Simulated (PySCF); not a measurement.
# C₅H₉Br: runs on many settings, part 2 of 2

PySCF 2.14.0. Atoms count from 0. The steps go on from the part before.

## Step 5: J couplings: WP04/3-21G

The job: settings as JSON, then the geometry in Å.

```
{"job": {"kind": "j", "xc": "WP04", "basis": "3-21G", "scf": {"guess": "random", "max_cycle": 58}}, "charge": 0, "multiplicity": 1}
C     -1.738253    -0.470675     0.403346
C     -0.487327    -0.137795    -0.385360
C      0.782559    -0.971544    -0.116620
C      1.605403     0.325474    -0.057991
C      0.295788     1.105739     0.054383
Br     0.119694     2.698801    -1.067454
H     -2.132050    -1.435178     0.090695
H     -1.522146    -0.515002     1.469265
H     -2.502891     0.285587     0.236115
H     -0.718850    -0.102995    -1.451524
H      1.061687    -1.680469    -0.891884
H      0.741816    -1.484913     0.841777
H      2.297893     0.434829     0.774116
H      2.133025     0.527091    -0.987944
H      0.059238     1.429041     1.067169
```

With the program's defaults for keys left out, this is: WP04/3-21G indirect spin-spin coupling, non-relativistic, gas phase.

What it wrote:

```text
start from random orthonormal orbitals
final grid: 117464 points
cycle   1  E = -2702.6790420691  dE = -1.176e+03  |g| = 6.533e+00  |ddm| = 1.553e+02
cycle   2  E = -2522.3738615531  dE =  1.803e+02  |g| = 1.355e+01  |ddm| = 8.392e+01
cycle   3  E = -2729.2489055457  dE = -2.069e+02  |g| = 7.710e+00  |ddm| = 4.101e+01
cycle   4  E = -2759.1341952470  dE = -2.989e+01  |g| = 4.429e+00  |ddm| = 1.963e+01
cycle   5  E = -2773.5647344140  dE = -1.443e+01  |g| = 1.801e+00  |ddm| = 2.133e+01
cycle   6  E = -2762.9546013477  dE =  1.061e+01  |g| = 4.466e+00  |ddm| = 1.701e+01
cycle   7  E = -2767.3414844269  dE = -4.387e+00  |g| = 3.016e+00  |ddm| = 8.182e+00
cycle   8  E = -2773.7278547386  dE = -6.386e+00  |g| = 1.475e+00  |ddm| = 1.431e+01
cycle   9  E = -2771.7316401022  dE =  1.996e+00  |g| = 2.003e+00  |ddm| = 1.224e+01
cycle  10  E = -2774.3617023526  dE = -2.630e+00  |g| = 7.006e-01  |ddm| = 1.421e+01
cycle  11  E = -2774.4820645473  dE = -1.204e-01  |g| = 1.340e-01  |ddm| = 8.406e-01
cycle  12  E = -2774.4863576711  dE = -4.293e-03  |g| = 6.408e-02  |ddm| = 2.757e-01
cycle  13  E = -2774.4874529761  dE = -1.095e-03  |g| = 1.039e-02  |ddm| = 9.265e-02
cycle  14  E = -2774.4874812954  dE = -2.832e-05  |g| = 3.199e-03  |ddm| = 1.863e-02
cycle  15  E = -2774.4874840025  dE = -2.707e-06  |g| = 5.788e-04  |ddm| = 5.046e-03
cycle  16  E = -2774.4874840806  dE = -7.808e-08  |g| = 2.331e-04  |ddm| = 8.886e-04
cycle  17  E = -2774.4874840941  dE = -1.357e-08  |g| = 2.412e-05  |ddm| = 2.803e-04
cycle  18  E = -2774.4874840943  dE = -2.101e-10  |g| = 7.736e-06  |ddm| = 5.612e-05
converged SCF energy = -2774.4874840943

Indirect spin-spin couplings (Hz)
  i      j    bonds     total        FC       PSO       DSO        SD
  0 C    1 C    1     31.225    31.328    -0.350     0.247         -
  0 C    2 C    2     -1.186    -1.108    -0.089     0.011         -
  0 C    3 C    3      3.675     3.719     0.008    -0.052         -
  0 C    4 C    2     -1.402    -1.378    -0.083     0.060         -
  0 C    6 H    1    106.365   104.521     1.085     0.759         -
  0 C    7 H    1    108.069   106.205     1.058     0.806         -
  0 C    8 H    1    106.755   104.907     1.061     0.786         -
  0 C    9 H    2     -3.394    -3.457     0.105    -0.041         -
  0 C   10 H    3      1.310     1.433     0.111    -0.234         -
  0 C   11 H    3      3.930     3.812    -0.022     0.140         -
  0 C   12 H    4      0.802     0.932     0.118    -0.247         -
  0 C   13 H    4     -0.551    -0.384     0.174    -0.342         -
  0 C   14 H    3      3.659     3.434    -0.017     0.242         -
  1 C    2 C    1     28.322    27.499     0.549     0.274         -
  1 C    3 C    2     -3.083    -3.048    -0.127     0.093         -
  1 C    4 C    1     28.634    28.278    -0.002     0.357         -
  1 C    6 H    2     -4.098    -4.199     0.096     0.005         -
  1 C    7 H    2     -4.293    -4.319     0.012     0.014         -
  1 C    8 H    2     -4.326    -4.431     0.070     0.035         -
  1 C    9 H    1    120.364   118.425     0.588     1.351         -
  1 C   10 H    2     -4.013    -4.156     0.199    -0.055         -
  1 C   11 H    2     -4.132    -4.360     0.225     0.003         -
  1 C   12 H    3      6.432     6.694     0.094    -0.357         -
  1 C   13 H    3      0.693     0.754    -0.004    -0.057         -
  1 C   14 H    2     -2.995    -3.246     0.123     0.128         -
  2 C    3 C    1     27.631    26.781     0.604     0.246         -
  2 C    4 C    2     -2.123    -2.215    -0.027     0.119         -
  2 C    6 H    3      1.650     1.636     0.004     0.011         -
  2 C    7 H    3      1.795     1.727    -0.018     0.086         -
  2 C    8 H    3      7.564     7.772     0.164    -0.371         -
  2 C    9 H    2     -4.402    -4.633     0.219     0.012         -
  2 C   10 H    1    114.837   113.080     0.797     0.961         -
  2 C   11 H    1    115.528   113.720     0.807     1.001         -
  2 C   12 H    2     -3.637    -3.724     0.242    -0.155         -
  2 C   13 H    2     -4.784    -4.964     0.231    -0.051         -
  2 C   14 H    3      1.081     1.114     0.065    -0.097         -
  3 C    4 C    1     28.005    27.628     0.048     0.330         -
  3 C    6 H    4     -0.377    -0.245     0.163    -0.294         -
  3 C    7 H    4     -0.343    -0.314     0.051    -0.080         -
  3 C    8 H    4     -0.488    -0.346     0.156    -0.298         -
  3 C    9 H    3      0.788     0.821     0.031    -0.063         -
  3 C   10 H    2     -4.128    -4.237     0.240    -0.131         -
  3 C   11 H    2     -4.185    -4.337     0.224    -0.073         -
  3 C   12 H    1    113.791   112.000     0.770     1.021         -
  3 C   13 H    1    118.385   116.571     0.705     1.109         -
  3 C   14 H    2     -3.081    -3.258     0.126     0.051         -
  4 C    6 H    3      9.955    10.065     0.157    -0.268         -
  4 C    7 H    3      1.859     1.634    -0.028     0.254         -
  4 C    8 H    3      2.755     2.631    -0.068     0.192         -
  4 C    9 H    2     -6.400    -6.763     0.113     0.250         -
  4 C   10 H    3      9.692     9.866     0.116    -0.290         -
  4 C   11 H    3      1.102     1.021     0.088    -0.006         -
  4 C   12 H    2     -3.836    -4.008     0.095     0.077         -
  4 C   13 H    2     -6.579    -6.885     0.120     0.186         -
  4 C   14 H    1    127.794   126.195     0.016     1.583         -
  6 H    7 H    2    -15.527   -14.206     0.986    -2.306         -
  6 H    8 H    2    -16.214   -14.937     1.068    -2.346         -
  6 H    9 H    3      3.104     3.069     0.036    -0.001         -
  6 H   10 H    4     -0.370    -0.274     0.030    -0.126         -
  6 H   11 H    4     -0.211    -0.309    -0.145     0.243         -
  6 H   12 H    5     -0.648    -0.008     0.565    -1.204         -
  6 H   13 H    5     -0.634    -0.027     0.582    -1.190         -
  6 H   14 H    4     -1.011    -0.407     0.607    -1.212         -
  7 H    8 H    2    -15.317   -14.084     0.978    -2.212         -
  7 H    9 H    3      8.577    10.010     1.035    -2.468         -
  7 H   10 H    4     -0.935    -0.242     0.522    -1.215         -
  7 H   11 H    4      0.550    -0.353    -0.705     1.607         -
  7 H   12 H    5     -0.201    -0.111     0.129    -0.220         -
  7 H   13 H    5     -0.491     0.213     0.624    -1.328         -
  7 H   14 H    4      0.939    -0.330    -0.712     1.981         -
  8 H    9 H    3      2.838     2.707     0.037     0.094         -
  8 H   10 H    4     -1.156    -0.324     0.686    -1.519         -
  8 H   11 H    4     -1.167    -0.394     0.602    -1.375         -
  8 H   12 H    5     -0.738    -0.079     0.557    -1.216         -
  8 H   13 H    5     -0.647     0.065     0.582    -1.294         -
  8 H   14 H    4      0.250    -0.279    -0.201     0.730         -
  9 H   10 H    3      8.020     7.632    -0.164     0.552         -
  9 H   11 H    3      5.469     6.718     0.976    -2.225         -
  9 H   12 H    4     -2.191    -1.078     0.906    -2.020         -
  9 H   13 H    4      0.260    -0.086    -0.052     0.399         -
  9 H   14 H    3      4.766     5.828     0.941    -2.002         -
 10 H   11 H    2    -14.084   -12.973     0.980    -2.090         -
 10 H   12 H    3      1.702     2.726     0.706    -1.730         -
 10 H   13 H    3      8.708     8.444    -0.108     0.372         -
 10 H   14 H    4     -1.539    -0.463     0.918    -1.994         -
 11 H   12 H    3      7.336     7.222    -0.106     0.220         -
 11 H   13 H    3      6.066     7.382     0.943    -2.259         -
 11 H   14 H    4      0.198    -0.025     0.000     0.223         -
 12 H   13 H    2    -15.088   -14.310     1.007    -1.785         -
 12 H   14 H    3      7.077     6.539    -0.135     0.673         -
 13 H   14 H    3      5.290     6.417     0.907    -2.034         -
```

Run time: 23 s. Hardware: 1 thread of Arm Neoverse N1, shared host; peak memory 0.57 GiB.

Despite a poor start guess, the SCF converged in 18 cycles.

The basis is not made for couplings: without tight functions at the nuclei these values are rough.

A choice of the couplings up to four bonds, sorted by the number of bonds, with means over like pairs; isotopes 13C, 1H:

```csv
pair,bonds,J (Hz),Fermi contact (Hz),dihedral (°)
C4–H14,1,127.8,126.2,–
C1–H9,1,120.4,118.4,–
C3–H13,1,118.4,116.6,–
C2–H11,1,115.5,113.7,–
C2–H10,1,114.8,113.1,–
C3–H12,1,113.8,112.0,–
C0–H6,1,107.1,105.2,–
C0–C1,1,31.2,31.3,–
C1–C4,1,28.6,28.3,–
H6–H7,2,-15.7,-14.4,–
H12–H13,2,-15.1,-14.3,–
H10–H11,2,-14.1,-13.0,–
C4–H13,2,-6.6,-6.9,–
C4–H9,2,-6.4,-6.8,–
C2–H13,2,-4.8,-5.0,–
C2–H9,2,-4.4,-4.6,–
C1–H6,2,-4.2,-4.3,–
C3–H11,2,-4.2,-4.3,–
C4–H10,3,9.7,9.9,–
H10–H13,3,8.7,8.4,19
H9–H10,3,8.0,7.6,-21
H11–H12,3,7.3,7.2,19
H12–H14,3,7.1,6.5,-18
C1–H12,3,6.4,6.7,–
H11–H13,3,6.1,7.4,147
H9–H11,3,5.5,6.7,-148
H13–H14,3,5.3,6.4,-145
H9–H12,4,-2.2,-1.1,–
H10–H14,4,-1.5,-0.5,–
```

The spin-dipole term was not solved, so all couplings lack that part.

The response was solved for the nuclei of C, H alone, so couplings that need other nuclei can be missing.

Quadrupole couplings from the field gradients of the same density:

```csv
atom,isotope,eQq/h (MHz),η
Br5,79Br,509.4,0.02
```

## Step 6: NMR shieldings: wB97X/pcSseg-1 in tetrahydrofuran

Same as in step 5 but for these lines:

```diff
@@ -1,2 +1,2 @@
-{"job": {"kind": "j", "xc": "WP04", "basis": "3-21G", "scf": {"guess": "random", "max_cycle": 58}}, "charge": 0, "multiplicity": 1}
+{"job": {"kind": "nmr", "xc": "wB97X", "basis": "pcSseg-1", "solvent": "tetrahydrofuran", "pop": false, "scf": {"guess": "sap"}}, "charge": 0, "multiplicity": 1}
 C     -1.738253    -0.470675     0.403346
```

Method: GIAO wB97X/pcSseg-1 NMR shielding, non-relativistic, IEF-PCM tetrahydrofuran.

What it wrote:

```text
final grid: 117464 points
cycle   1  E = -2716.8221079462  dE =  4.074e+01  |g| = 1.079e+01  |ddm| = 1.985e+01
cycle   2  E = -2572.0285409979  dE =  1.448e+02  |g| = 2.260e+01  |ddm| = 2.404e+01
cycle   3  E = -2748.8913942657  dE = -1.769e+02  |g| = 7.248e+00  |ddm| = 1.392e+01
cycle   4  E = -2767.2482061081  dE = -1.836e+01  |g| = 3.103e+00  |ddm| = 9.743e+00
cycle   5  E = -2769.6520046576  dE = -2.404e+00  |g| = 6.321e-01  |ddm| = 3.847e+00
cycle   6  E = -2769.7604128662  dE = -1.084e-01  |g| = 2.923e-01  |ddm| = 1.117e+00
cycle   7  E = -2769.7746492017  dE = -1.424e-02  |g| = 9.889e-02  |ddm| = 2.976e-01
cycle   8  E = -2769.7762408570  dE = -1.592e-03  |g| = 3.697e-02  |ddm| = 1.052e-01
cycle   9  E = -2769.7766373799  dE = -3.965e-04  |g| = 1.200e-02  |ddm| = 5.263e-02
cycle  10  E = -2769.7766829469  dE = -4.557e-05  |g| = 3.994e-03  |ddm| = 2.150e-02
cycle  11  E = -2769.7766871295  dE = -4.183e-06  |g| = 8.822e-04  |ddm| = 6.420e-03
cycle  12  E = -2769.7766874303  dE = -3.009e-07  |g| = 2.367e-04  |ddm| = 1.659e-03
cycle  13  E = -2769.7766874712  dE = -4.090e-08  |g| = 1.012e-04  |ddm| = 7.787e-04
cycle  14  E = -2769.7766874795  dE = -8.296e-09  |g| = 2.969e-05  |ddm| = 3.852e-04
cycle  15  E = -2769.7766874802  dE = -6.530e-10  |g| = 1.305e-05  |ddm| = 9.911e-05
converged SCF energy = -2769.7766874802

GIAO shielding tensors (ppm)
atom      isotropic    diamagn.    paramagn.     s11        s22        s33       span
  0 C      168.043     245.000     -76.957    154.626    160.622    188.881     34.255
  1 C      144.286     247.140    -102.854    126.132    133.620    173.107     46.975
  2 C      165.152     248.839     -83.686    150.778    160.303    184.376     33.598
  3 C      157.452     249.288     -91.837    135.596    149.359    187.400     51.805
  4 C      130.747     247.343    -116.597     98.046    134.271    159.922     61.877
  5 Br    2187.577    3122.875    -935.298   1748.128   1814.641   2999.961   1251.833
  6 H       30.567      28.750       1.816     26.051     27.573     38.077     12.026
  7 H       30.846      29.939       0.908     26.959     29.407     36.174      9.215
  8 H       30.352      28.828       1.524     25.566     28.974     36.515     10.949
  9 H       29.209      31.278      -2.069     26.635     29.753     31.239      4.604
 10 H       29.504      30.076      -0.572     25.651     26.646     36.215     10.564
 11 H       30.354      31.133      -0.779     27.063     28.201     35.799      8.736
 12 H       29.191      29.498      -0.307     25.444     26.515     35.614     10.171
 13 H       29.499      30.226      -0.726     25.491     29.415     33.593      8.102
 14 H       27.860      30.483      -2.623     22.969     27.566     33.045     10.076
```

It took 65 s on 1 thread of Arm Neoverse N1, shared host; peak memory 1 GiB.

The references, computed at this level on geometries of the same kind, shield at (ppm): 1H TMS 31.79, 13C TMS 190.3. Their shielding less the atom's gives the shift. The references are single molecules in the same continuum. Atoms listed in one row are averaged.

```csv
atoms,environment,σ (ppm),δ (ppm)
C4,sp3 CH bonded to Br,130.7,59.6
C1,sp3 CH in a ring,144.3,46.1
C3,sp3 CH2 in a ring,157.5,32.9
C2,sp3 CH2 in a ring,165.2,25.2
C0,methyl carbon,168.0,22.3
H14,hydrogen on an sp3 CH bonded to Br,27.86,3.93
H12,hydrogen on an sp3 CH2 in a ring,29.19,2.60
H9,hydrogen on an sp3 CH in a ring,29.21,2.58
H13,hydrogen on an sp3 CH2 in a ring,29.50,2.29
H10,hydrogen on an sp3 CH2 in a ring,29.50,2.29
H11,hydrogen on an sp3 CH2 in a ring,30.35,1.43
"H6, H7, H8",hydrogen on a methyl carbon,30.59,1.20
Br5,bromine bonded to C,2188,–
```

Ring of atoms C1, C2, C3, C4: NICS(0) -1.8, NICS(1) -1.1, NICS(1)zz 3.4 ppm (means of both faces).

## Step 7: Side by side: electronic excitations

Excitations and ground-state properties, with basis size and wall time:

```csv
run,lowest singlet (eV),brightest (eV),f,gap (eV),α (Å³),μ (D),functions,time
LDA/aug-cc-pVDZ,5.52,5.52,0.005,5.24,12.62,2.39,232,64 s
PBE0/pcSseg-1,6.20,6.20,0.003,7.73,10.23,2.28,171,30 s
```

## Step 8: What came out

This closing draws on all 2 parts.

| quantity | value |
| --- | --- |
| lowest singlet (LDA/aug-cc-pVDZ) | 5.52 eV (225 nm), f = 0.005 |
| lowest triplet | 5.08 eV |
| surface potential, least and greatest | -0.72 V and 0.93 V |
| largest coupling of the table (WP04/3-21G) | 1J(C,H) C4–H14, 127.8 Hz |
| 13C shifts against TMS (wB97X/pcSseg-1, tetrahydrofuran) | 59.6, 46.1, 32.9, 25.2, 22.3 ppm |
| 1H shifts against TMS (wB97X/pcSseg-1, tetrahydrofuran, means over atoms taken as alike) | 3.93, 2.60, 2.58, 2.29, 2.29, 1.43, 1.20 ppm |
| shieldings of Br (wB97X/pcSseg-1, tetrahydrofuran) | Br5 2187.6 ppm |
| range of the lowest singlet | 5.52 to 6.20 eV |
| property runs in this session | 5, of which 1 failed and 0 gave unsound results |

What this shows: Single values in the summary come from the first run of each kind that ended normally (LDA/aug-cc-pVDZ; wB97X/pcSseg-1; WP04/3-21G), which need not be the best level. The lowest singlet, at 5.52 eV, is HOMO→LUMO 0.96 and is weak. The lowest triplet lies 0.44 eV below the lowest singlet. At LDA/aug-cc-pVDZ, counted by nearest atom on the grid, the HOMO lies on Br5 78 %, the LUMO on Br5 39 %; C4 25 %. Couplings across rotatable bonds belong to this one conformer; where others are populated, the observed values are averages. C4 stands next to heavy halogen, whose spin-orbit shielding this run leaves out, so the computed shift lies too far downfield, most of all for carbon beside Br or I. H14 (hydrogen on an sp3 CH bonded to Br) lies farthest downfield among hydrogen, at 3.93 ppm; its carbon carries Br, hence the downfield position. At wB97X/pcSseg-1: Shielding is most anisotropic at Br5 (span 1252 ppm, paramagnetic term -935 ppm). Spin-orbit coupling is left out, which matters for shieldings and couplings at and beside the heavy atoms. Couplings from bases without tight functions are rough.
